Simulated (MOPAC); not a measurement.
# CH5GeSSb (SMILES [GeH3][Sb]1[CH2][S]1): a chain of runs

Aim: a structure relaxation (singlet CH5GeSSb, PM6-D3H4), then a single-point energy (triplet C, PM6-D3H4), then a single-point energy (triplet Ge, PM6-D3H4), then the energy (doublet H, PM6-D3H4), then the energy (triplet S, PM6-D3H4), then a single-point energy (quartet Sb, PM6-D3H4) of CH5GeSSb and its partners. 

The results are computed with MOPAC 23.2.5.

10 further runs of the same task are left out: 1 that didn't finish, 9 set aside as unsound or not needed.

## Step 1: The molecule

CH5GeSSb: 9 atoms, total charge 0, spin state singlet. SMILES: `[GeH3][Sb]1[CH2][S]1`. The shape comes from a force field and isn't a relaxed structure. The run starts from this shape.

Bond lengths: Ge1–Sb2 2.532 Å, Sb2–C3 2.119 Å, Sb2–S4 2.459 Å, C3–S4 1.761 Å, Ge1–H5 1.568 Å, Ge1–H6 1.585 Å, Ge1–H7 1.585 Å, C3–H8 1.065 Å, C3–H9 1.168 Å. Some angles: Ge1–Sb2–C3 91.2°, Ge1–Sb2–S4 92.4°, C3–Sb2–S4 44.5°, Sb2–C3–S4 78.1°, Sb2–S4–C3 57.5°, Sb2–Ge1–H5 111.8°, Sb2–Ge1–H6 111.7°, Sb2–Ge1–H7 110.6°, Sb2–C3–H8 115.5°, Sb2–C3–H9 114.0°.

## Step 2: A geometry optimisation at PM6-D3H4 (run 1)

The input, job.mop:

```
PM6-D3H4 GNORM=0.1 DISP CYCLES=200 AUX(PRECISION=6) THREADS=1
CH5GeSSb

Ge -0.597400 1 0.998300 1 -1.103600 1
Sb 1.542700 1 -0.209900 1 -0.496000 1
C 0.683900 1 -0.916600 1 1.307500 1
S 0.327500 1 -2.233300 1 0.194100 1
H -1.660900 1 0.025000 1 -1.721400 1
H -1.244800 1 1.711300 1 0.155500 1
H -0.309900 1 2.143100 1 -2.161200 1
H -0.119500 1 -0.333200 1 1.692800 1
H 1.466800 1 -1.231000 1 2.115200 1
```

The run is started by

```
$ mopac job.mop
```

job.out:

```text
MOPAC v23.2.5
PM6-D3H4 CALCULATION RESULTS
[...]
 *  GNORM      - EXIT WHEN GRADIENT NORM DROPS BELOW 0.100
[...]
           Empirical Formula: C H5 Ge Sb S  =     9 atoms
      MOLECULAR POINT GROUP   :   C1
[...]
 CYCLE:     1 TIME:   0.016 TIME LEFT:  2.00D  GRAD.:   132.022 HEAT:  46.93065
[...]
 CYCLE:    83 TIME:   0.008 TIME LEFT:  2.00D  GRAD.:     0.037 HEAT:  32.51383
[...]
     SCF FIELD WAS ACHIEVED
[...]
                              SUM =         32.51383 KCAL/MOL = FINAL HEAT OF FORMATION
          TOTAL ENERGY            =       -570.23978 EV
          ELECTRONIC ENERGY       =      -1734.44103 EV
          CORE-CORE REPULSION     =       1164.20125 EV
          COSMO AREA              =        154.55 SQUARE ANGSTROMS
          COSMO VOLUME            =        158.70 CUBIC ANGSTROMS
          GRADIENT NORM           =          0.03713          =       0.01238 PER ATOM
          IONIZATION POTENTIAL    =          9.076999 EV
          HOMO LUMO ENERGIES (EV) =         -9.077 -0.757
          NO. OF FILLED LEVELS    =         12
          MOLECULAR WEIGHT        =        243.4505         POINT GROUP:  C1
[...]
              NET ATOMIC CHARGES AND DIPOLE CONTRIBUTIONS
  ATOM NO.   TYPE          CHARGE      No. of ELECS.   s-Pop       p-Pop       d-Pop
    1         Ge          -0.931245        4.9312     1.25934     3.67191
    2         Sb           1.014262        3.9857     1.58663     2.39167     0.00743
    3          C          -0.687457        4.6875     1.12841     3.55905
    4          S          -0.411783        6.4118     1.95505     4.34548     0.11126
    5          H           0.207379        0.7926     0.79262
    6          H           0.197039        0.8030     0.80296
    7          H           0.197630        0.8024     0.80237
    8          H           0.207767        0.7922     0.79223
    9          H           0.206408        0.7936     0.79359
 DIPOLE           X         Y         Z       TOTAL
 POINT-CHG.     4.752     3.893    -1.457     6.314
 HYBRID        -3.794    -1.766     1.741     4.532
 SUM            0.958     2.128     0.283     2.350
[...]
 * JOB ENDED NORMALLY *
[...]
```

It took 0.57 s on 1 thread of Arm Neoverse N1, shared host.

The path in brief:

| step | energy from the first frame kept (eV) | largest force (eV/Å) |
| --- | --- | --- |
| 0 | 0.0000 | 3.2931 |
| 4 | -0.5147 | 0.6293 |
| 8 | -0.5845 | 0.2859 |
| 12 | -0.6084 | 0.1006 |
| 16 | -0.6155 | 0.1198 |
| 20 | -0.6212 | 0.0621 |
| 24 | -0.6228 | 0.0253 |
| 28 | -0.6230 | 0.0145 |
| 32 | -0.6231 | 0.0077 |
| 36 | -0.6232 | 0.0062 |
| 40 | -0.6232 | 0.0053 |
| 44 | -0.6232 | 0.0049 |
| 48 | -0.6232 | 0.0052 |
| 52 | -0.6234 | 0.0071 |
| 56 | -0.6240 | 0.0320 |
| 60 | -0.6246 | 0.0412 |
| 64 | -0.6249 | 0.0072 |
| 68 | -0.6249 | 0.0124 |
| 72 | -0.6250 | 0.0109 |
| 76 | -0.6250 | 0.0376 |
| 80 | -0.6252 | 0.0149 |
| 82 | -0.6252 | 0.0008 |

After the run. Bond lengths: Ge1–Sb2 2.697 Å, Sb2–C3 2.157 Å, Sb2–S4 2.421 Å, C3–S4 1.849 Å, Ge1–H5 1.544 Å, Ge1–H6 1.541 Å, Ge1–H7 1.541 Å, C3–H8 1.110 Å, C3–H9 1.111 Å. Some angles: Ge1–Sb2–C3 100.4°, Ge1–Sb2–S4 100.6°, C3–Sb2–S4 47.2°, Sb2–C3–S4 73.9°, Sb2–S4–C3 58.9°, Sb2–Ge1–H5 111.3°, Sb2–Ge1–H6 111.8°, Sb2–Ge1–H7 111.6°, Sb2–C3–H8 123.7°, Sb2–C3–H9 122.2°.

## Step 3: The C atom: the energy at PM6-D3H4 (run 2)

The input, run.mop:

```
PM6-D3H4 UHF DISP 1SCF TRIPLET THREADS=1 AUX(PRECISION=6)
PM6-D3H4 energy

C 0.000000 1 0.000000 1 0.000000 1
```

The run is started by

```
$ mopac run.mop
```

run.out:

```text
MOPAC v23.2.5
PM6-D3H4 CALCULATION RESULTS
[...]
           Empirical Formula: C  =     1 atoms
      MOLECULAR POINT GROUP   :   R3
[...]
     SCF FIELD WAS ACHIEVED
[...]
                              SUM =        170.89000 KCAL/MOL = FINAL HEAT OF FORMATION
          TOTAL ENERGY            =       -115.20158 EV
          ELECTRONIC ENERGY       =       -115.20158 EV
          CORE-CORE REPULSION     =          0.00000 EV
          COSMO AREA              =         50.27 SQUARE ANGSTROMS
          COSMO VOLUME            =         33.51 CUBIC ANGSTROMS
          IONIZATION POTENTIAL    =          8.758819 EV
          ALPHA SOMO LUMO (EV)    =         -8.759  0.081
          BETA  SOMO LUMO (EV)    =        -14.698  1.373
          NO. OF ALPHA ELECTRONS  =          3
          NO. OF BETA  ELECTRONS  =          1
          MOLECULAR WEIGHT        =         12.0110         POINT GROUP:  R3
[...]
                             CARTESIAN COORDINATES
   1    C        0.000000000     0.000000000     0.000000000
           Empirical Formula: C  =     1 atoms
      MOLECULAR POINT GROUP   :   R3
          ALPHA EIGENVALUES
 -16.13251  -8.75882  -8.75882   0.08134
[...]
              NET ATOMIC CHARGES AND DIPOLE CONTRIBUTIONS
  ATOM NO.   TYPE          CHARGE      No. of ELECS.   s-Pop       p-Pop
    1          C           0.000000        4.0000     2.00000     2.00000
 DIPOLE           X         Y         Z       TOTAL
 POINT-CHG.     0.000     0.000     0.000     0.000
 HYBRID        -0.000     0.000     0.000     0.000
 SUM           -0.000     0.000     0.000     0.000
[...]
                    (S**2)  =    2.000000
[...]
 * JOB ENDED NORMALLY *
[...]
```

It took 0.04 s on 1 thread of Arm Neoverse N1, shared host.

## Step 4: The Ge atom: the energy at PM6-D3H4 (run 3)

The input, job.mop:

```
PM6-D3H4 DISP 1SCF TRIPLET UHF CHARGE=0 AUX(PRECISION=6) T=10M THREADS=1
Ge energy

Ge     0.000000 1     0.000000 1     0.000000 1
```

Run the same way, it converges to -2.81767 Eh (log not shown).

## Step 5: The H atom: a single-point energy at PM6-D3H4 (run 4)

The input, h.mop:

```
PM6-D3H4 DOUBLET 1SCF UHF DISP AUX(PRECISION=9) THREADS=1
H

H 0.000000 1 0.000000 1 0.000000 1
```

Run the same way, it converges to -0.41332 Eh (log not shown).

## Step 6: The S atom: the energy at PM6-D3H4 (run 5)

The input, input.mop:

```
TRIPLET DISP UHF 1SCF PM6-D3H4 AUX(PRECISION=6) THREADS=1
job S

S      0.000000 1     0.000000 1     0.000000 1
```

Run the same way, it converges to -6.31145 Eh (log not shown).

## Step 7: The Sb atom: a single-point energy at PM6-D3H4 (run 6)

The input, input.mop:

```
pm6-d3h4 quartet 1scf disp threads=1 aux(precision=6)
PM6-D3H4 energy

Sb 0.000000 1 0.000000 1 0.000000 1
```

The run is started by

```
$ mopac input.mop
```

input.out:

```text
MOPAC v23.2.5
PM6-D3H4 CALCULATION RESULTS
[...]
           Empirical Formula: Sb  =     1 atoms
      MOLECULAR POINT GROUP   :   R3
[...]
     SCF FIELD WAS ACHIEVED
[...]
                              SUM =         63.20000 KCAL/MOL = FINAL HEAT OF FORMATION
          TOTAL ENERGY            =       -123.51871 EV
          ELECTRONIC ENERGY       =       -123.51871 EV
          CORE-CORE REPULSION     =          0.00000 EV
          COSMO AREA              =         80.44 SQUARE ANGSTROMS
          COSMO VOLUME            =         67.83 CUBIC ANGSTROMS
          IONIZATION POTENTIAL    =          8.119612 EV
          ALPHA SOMO LUMO (EV)    =         -8.120111.172
          BETA  SOMO LUMO (EV)    =         -9.170  1.490
          NO. OF ALPHA ELECTRONS  =          4
          NO. OF BETA  ELECTRONS  =          1
          MOLECULAR WEIGHT        =        121.7500         POINT GROUP:  R3
[...]
                             CARTESIAN COORDINATES
   1   Sb        0.000000000     0.000000000     0.000000000
           Empirical Formula: Sb  =     1 atoms
      MOLECULAR POINT GROUP   :   R3
          ALPHA EIGENVALUES
 -11.50731  -8.11961  -8.11961  -8.11961 111.17171 111.17171 111.17171 111.17171
 111.17171
[...]
              NET ATOMIC CHARGES AND DIPOLE CONTRIBUTIONS
  ATOM NO.   TYPE          CHARGE      No. of ELECS.   s-Pop       p-Pop       d-Pop
    1         Sb           0.000000        5.0000     2.00000     3.00000     0.00000
 DIPOLE           X         Y         Z       TOTAL
 POINT-CHG.     0.000     0.000     0.000     0.000
 HYBRID        -0.000    -0.000    -0.000     0.000
 SUM           -0.000    -0.000    -0.000     0.000
[...]
                    (S**2)  =    3.750000
[...]
 * JOB ENDED NORMALLY *
[...]
```

Wall time 0.04 s (1 thread of Arm Neoverse N1, shared host).

## Step 8: Outcome

| quantity | value |
| --- | --- |
| run 1, PM6-D3H4: total energy at the end | -20.95593 Eh |
| run 1, PM6-D3H4: dipole moment | 2.35 D |
| run 1, PM6-D3H4: HOMO energy | -9.08 eV |
| run 1, PM6-D3H4: LUMO energy | -0.76 eV |
| run 1, PM6-D3H4: HOMO–LUMO gap | 8.32 eV |
| run 1, PM6-D3H4: dispersion energy | -1.71 kJ/mol |
| run 1, PM6-D3H4: heat of formation | 32.5 kcal/mol |
| C atom: total energy | -4.23358 Eh |
| C atom: dipole moment | 0.00 D |
| C atom: HOMO energy (over α and β) | -8.76 eV |
| C atom: LUMO energy (over α and β) | 0.08 eV |
| C atom: heat of formation | 170.9 kcal/mol |
| C atom: ⟨S²⟩ | 2.000 |
| Ge atom: total energy | -2.81767 Eh |
| Ge atom: dipole moment | 0.00 D |
| Ge atom: HOMO energy (over α and β) | -6.88 eV |
| Ge atom: LUMO energy (over α and β) | -1.96 eV |
| Ge atom: heat of formation | 89.5 kcal/mol |
| Ge atom: ⟨S²⟩ | 2.000 |
| H atom: total energy | -0.41332 Eh |
| H atom: HOMO energy (over α and β) | -11.25 eV |
| H atom: heat of formation | 52.1 kcal/mol |
| H atom: ⟨S²⟩ | 0.750 |
| S atom: total energy | -6.31145 Eh |
| S atom: dipole moment | 0.00 D |
| S atom: HOMO energy (over α and β) | -9.54 eV |

**Reading.** The optimisation (run 1, PM6-D3H4) took 82 steps and changed the energy by -0.625 eV.
